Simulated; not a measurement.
# HRu44O slab: relaxing the atoms and single point, part 2 of 2

The task, for HRu44O slab: 2 runs in a chain (relaxing the atoms and single point).

DFT PBE, scalar-relativistic, plane waves, PAW.

## Step 3: Single point

It takes the final geometry of step 2.

The input, input.yaml:

```yaml
crystal:
  lattice:
    - [5.412, 0.0, 0.0]
    - [2.706, 4.6869294853, 0.0]
    - [0.0, 0.0, 38.81]
  atoms:
    - { symbol: Ru, position: [-0.0001956047, -0.0001956047, 0.2244522829] }
    - { symbol: Ru, position: [0.1666666667, 0.1666666667, 0.2778801772] }
    - { symbol: Ru, position: [-0.0002520407, -0.0002520407, 0.3332496918] }
    - { symbol: Ru, position: [0.1666666667, 0.1666666667, 0.3889474689] }
    - { symbol: Ru, position: [-0.000219849, -0.000219849, 0.4444450771] }
    - { symbol: Ru, position: [0.1666666667, 0.1666666667, 0.4996069634] }
    - { symbol: Ru, position: [-0.000214337, -0.000214337, 0.5553010643] }
    - { symbol: Ru, position: [0.1666666667, 0.1666666667, 0.610178585] }
    - { symbol: Ru, position: [-0.0002292096, -0.0002292096, 0.6663382056] }
    - { symbol: Ru, position: [0.1666666667, 0.1666666667, 0.7208227396] }
    - { symbol: Ru, position: [-0.0061725279, -0.0061725279, 0.7770003598] }
    - { symbol: Ru, position: [-0.0001956047, 0.5003912094, 0.2244522829] }
    - { symbol: Ru, position: [0.1667503034, 0.6666248483, 0.2778011432] }
    - { symbol: Ru, position: [-0.0002520407, 0.5005040814, 0.3332496918] }
    - { symbol: Ru, position: [0.1663662194, 0.6668168903, 0.3889805985] }
    - { symbol: Ru, position: [-0.000219849, 0.500439698, 0.4444450771] }
    - { symbol: Ru, position: [0.1662274075, 0.6668862963, 0.4998083039] }
    - { symbol: Ru, position: [-0.000214337, 0.500428674, 0.5553010643] }
    - { symbol: Ru, position: [0.165341644, 0.667329178, 0.610817253] }
    - { symbol: Ru, position: [-0.0002292096, 0.5004584193, 0.6663382056] }
    - { symbol: Ru, position: [0.1615944968, 0.6692027516, 0.7222714469] }
    - { symbol: Ru, position: [-0.0061725279, 0.5123450557, 0.7770003598] }
    - { symbol: Ru, position: [0.5003912094, -0.0001956047, 0.2244522829] }
    - { symbol: Ru, position: [0.6666248483, 0.1667503034, 0.2778011432] }
    - { symbol: Ru, position: [0.5005040814, -0.0002520407, 0.3332496918] }
    - { symbol: Ru, position: [0.6668168903, 0.1663662194, 0.3889805985] }
    - { symbol: Ru, position: [0.500439698, -0.000219849, 0.4444450771] }
    - { symbol: Ru, position: [0.6668862963, 0.1662274075, 0.4998083039] }
    - { symbol: Ru, position: [0.500428674, -0.000214337, 0.5553010643] }
    - { symbol: Ru, position: [0.667329178, 0.165341644, 0.610817253] }
    - { symbol: Ru, position: [0.5004584193, -0.0002292096, 0.6663382056] }
    - { symbol: Ru, position: [0.6692027516, 0.1615944968, 0.7222714469] }
    - { symbol: Ru, position: [0.5123450557, -0.0061725279, 0.7770003598] }
    - { symbol: Ru, position: [0.5, 0.5, 0.2244316179] }
    - { symbol: Ru, position: [0.6666248483, 0.6666248483, 0.2778011432] }
    - { symbol: Ru, position: [0.5, 0.5, 0.3332521566] }
    - { symbol: Ru, position: [0.6668168903, 0.6668168903, 0.3889805985] }
    - { symbol: Ru, position: [0.5, 0.5, 0.4443021557] }
    - { symbol: Ru, position: [0.6668862963, 0.6668862963, 0.4998083039] }
    - { symbol: Ru, position: [0.5, 0.5, 0.5551425205] }
    - { symbol: Ru, position: [0.667329178, 0.667329178, 0.610817253] }
    - { symbol: Ru, position: [0.5, 0.5, 0.66544781] }
    - { symbol: Ru, position: [0.6692027516, 0.6692027516, 0.7222714469] }
    - { symbol: Ru, position: [0.5, 0.5, 0.7741391493] }
    - { symbol: O, position: [0.1666666667, 0.1666666667, 0.8075250382] }
    - { symbol: H, position: [0.8333333333, 0.8333333333, 0.8065640283] }
  defects:
    - { substitution: { at: 10, symbol: Ru_h } }
    - { substitution: { at: 21, symbol: Ru_h } }
    - { substitution: { at: 32, symbol: Ru_h } }
    - { substitution: { at: 43, symbol: Ru_h } }
    - { substitution: { at: 9, symbol: Ru_h } }
    - { substitution: { at: 20, symbol: Ru_h } }
    - { substitution: { at: 31, symbol: Ru_h } }
    - { substitution: { at: 42, symbol: Ru_h } }
    - { substitution: { at: 5, symbol: Ru_h } }
    - { substitution: { at: 16, symbol: Ru_h } }
    - { substitution: { at: 27, symbol: Ru_h } }
    - { substitution: { at: 38, symbol: Ru_h } }
scf:
  occupations: { method: gaussian, width: 0.1 }
output:
  forces: true
  stress: false
  core_levels: { shells: { Ru_h: "3d" }, counted_from: fermi_level }
hamiltonian:
  xc: pbe
efield:
  axis: 3
  dipole_correction: true
kpoints:
  mp_grid: { grid: [8, 8, 1] }
```

Started as:

```
> dft run input.yaml --threads 8 --pin off --max-ram 24576MiB --backend cpu --events-out ev --progress --plain --runs-dir out
```

Output, cut to the lines that bear on the results:

```text
Warning: RAYON_NUM_THREADS=8 ignored (pool sized by the plan → 8); use --threads N
[...]
Pseudopotentials: kind: paw
Pseudopotential: Ru, paw, valence charge 16, recommended cutoff 420 eV (normal), Ru.paw
Pseudopotential: O, paw, valence charge 6, recommended cutoff 420 eV (normal), O.paw
Pseudopotential: H, paw, valence charge 1, recommended cutoff 420 eV (normal), H.paw
Functional definition: PBE
[...]
Crystal: 46 atoms, lattice volume = 984.441 Å³
Basis set: ecut = 420 eV, 19143 PW (Γ), exchange–correlation on 80×80×540 points (8 copies of the dense FFT grid, shifted against one another)
Bands: 427, of which v1, the nominal top of the filled ones, is band 356 counted from 1 (355 counted from 0)
Symmetry: 6 space group operations
Space group: P3m1 (ITA 156), of the structure as read, at distance tolerance 9.9e-5 Å
k-points: 10 of 64 (time reversal used)
[...]
  the holes have no spin: the levels are from a Fermi level or over no gap that is told, and spin could raise a moment that the run has not. Unless the cell is a magnet or has open f shells, set output.core_levels.add_spin: always
  atom         alike  shell      binding/eV   shift/eV difference/eV images/eV   SCF
  Ru_h 5           1     3d         279.459     +0.000       279.459         –    12
  Ru_h 9           1     3d         279.471     +0.012       279.471         –    12
  Ru_h 10          3     3d         279.585     +0.126       279.585         –    12
  Ru_h 16          3     3d         279.489     +0.030       279.489         –    12
  Ru_h 20          3     3d         279.652     +0.193       279.652         –    12
  Ru_h 43          1     3d         279.064     -0.395       279.064         –    12
  the dataset of Ru_h with a 3d hole: scattering error 0.002 eV; free atom: scalar-relativistic, large and small components
  the two lines of Ru_h's 3d: 3d3/2 +2.497 eV and 3d5/2 -1.665 eV off its levels, 2 : 3 in strength
```

Wall time 13 min (8 threads of Intel Xeon 6975P-C (Granite Rapids), shared host); peak memory 16 GiB.

## Step 4: Results

What follows sums up all 2 parts.

```
step  energy above the lowest (eV)  gap on the mesh (eV)     time
   2                         0.000                  0.00  3.8 min
   3                         0.000                  0.00   13 min
```

In words: Spin polarisation is off in the runs that give these values; a magnetic solution could lie lower.
